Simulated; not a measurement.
# Ta16SiH3: the cost of one run

Computed with an electronic-structure code (DFT PBE, scalar-relativistic, plane waves, PAW, unless a step's input says otherwise).

## Step 1: The starting structure

The structure is trigonal, space group P3 (No. 143). The conventional cell has a = 5.968 Å, b = 5.968 Å, c = 28.039 Å, α = 90.00°, β = 90.00°, γ = 120.00°. Ta (site symmetry 3) is surrounded by 9 Ta at 2.98 Å. Ta (site symmetry 1) is surrounded by 9 Ta at 2.98 Å. Around Ta (site symmetry 1) lie 12 Ta at 2.98 Å. Ta (site symmetry 3) has 12 Ta at 2.98 Å as nearest neighbours. Ta (site symmetry 1) is surrounded by 1 H at 2.77 Å and 1 Si at 2.81 Å and 9 Ta at 2.98 Å. Only part of the 10 independent sites is listed.

Structure file:

```xyz
20
Lattice="5.9680 0.0000 0.0000 -2.9840 5.1684 0.0000 0.0000 0.0000 28.0389" Properties=species:S:1:pos:R:3 pbc="T T T"
Ta    1.4920    0.8614    9.0000
Ta    0.0000    3.4456    9.0000
Ta    4.4760    0.8614    9.0000
Ta    2.9840    3.4456    9.0000
Ta    0.0000    1.7228   11.4364
Ta   -1.4920    4.3070   11.4364
Ta    2.9840    1.7228   11.4364
Ta    1.4920    4.3070   11.4364
Ta    0.0000    0.0000   13.8728
Ta   -1.4920    2.5842   13.8728
Ta    2.9840    0.0000   13.8728
Ta    1.4920    2.5842   13.8728
Ta    1.4920    0.8614   16.3093
Ta    0.0000    3.4456   16.3093
Ta    4.4760    0.8614   16.3093
Ta    2.9840    3.4456   16.3093
Si    1.4920    4.3070   18.5293
H     2.8208    3.8658   19.0389
H     4.1937    0.5100   19.0389
H     0.4455    3.3768   19.0389
```

Slab cut from the bulk at the bulk's listed lattice constants, lower half held.

## Step 2: Relaxing the atoms

input.yaml

```yaml
crystal:
  lattice:
    - [5.96798124, 0.0, 0.0]
    - [-2.98399062, 5.16842336, 0.0]
    - [0.0, 0.0, 28.0388644759]
  atoms:
    - { symbol: Ta, position: [0.333333335, 0.166666665, 0.3209830415] }
    - { symbol: Ta, position: [0.333333335, 0.666666665, 0.3209830415] }
    - { symbol: Ta, position: [0.833333335, 0.166666665, 0.3209830415] }
    - { symbol: Ta, position: [0.833333335, 0.666666665, 0.3209830415] }
    - { symbol: Ta, position: [0.166666665, 0.333333335, 0.4078773648] }
    - { symbol: Ta, position: [0.166666665, 0.833333335, 0.4078773648] }
    - { symbol: Ta, position: [0.666666665, 0.333333335, 0.4078773648] }
    - { symbol: Ta, position: [0.666666665, 0.833333335, 0.4078773648] }
    - { symbol: Ta, position: [0.0, 0.0, 0.4947716881] }
    - { symbol: Ta, position: [0.0, 0.5, 0.4947716881] }
    - { symbol: Ta, position: [0.5, 0.0, 0.4947716881] }
    - { symbol: Ta, position: [0.5, 0.5, 0.4947716881] }
    - { symbol: Ta, position: [0.333333335, 0.166666665, 0.5816660113] }
    - { symbol: Ta, position: [0.333333335, 0.666666665, 0.5816660113] }
    - { symbol: Ta, position: [0.833333335, 0.166666665, 0.5816660113] }
    - { symbol: Ta, position: [0.833333335, 0.666666665, 0.5816660113] }
    - { symbol: Si, position: [0.6666666683, 0.8333333317, 0.6608418283], spin: 1.0 }
    - { symbol: H, position: [0.846638886, 0.7479658685, 0.6790169585] }
    - { symbol: H, position: [0.7520341315, 0.0986730127, 0.6790169585] }
    - { symbol: H, position: [0.4013269875, 0.6533611138, 0.6790169585] }
basis:
  ecutwfc: 600.0
  fft_grid_basis: typed
kpoints:
  mp_grid: { grid: [6, 6, 1] }
hamiltonian:
  xc: pbe
  pseudopotentials: { kind: paw }
scf:
  occupations: { method: gaussian, width: 0.1 }
output:
  forces: true
  eigenvalues: true
  populations: true
efield:
  axis: 3
  dipole_correction: true
  ramp_width: 0.04
magnetization:
  spin_polarized: true
relax:
  adjacent_minimum: "off"
  f_tol: 0.04
  max_steps: 40
  constraints: [{ sites: [0, 1, 2, 3, 4, 5, 6, 7] }]
```

Launch:

```bash
dft run input.yaml --threads 4 --pin off --max-ram 8847MiB --backend cpu --events-out ev --progress --plain --runs-dir out
```

**Question.** How long does this run take on 4 threads of Arm Neoverse V2, shared host, and how much memory does it need?

About 12 min, with a peak of 4.8 GiB.
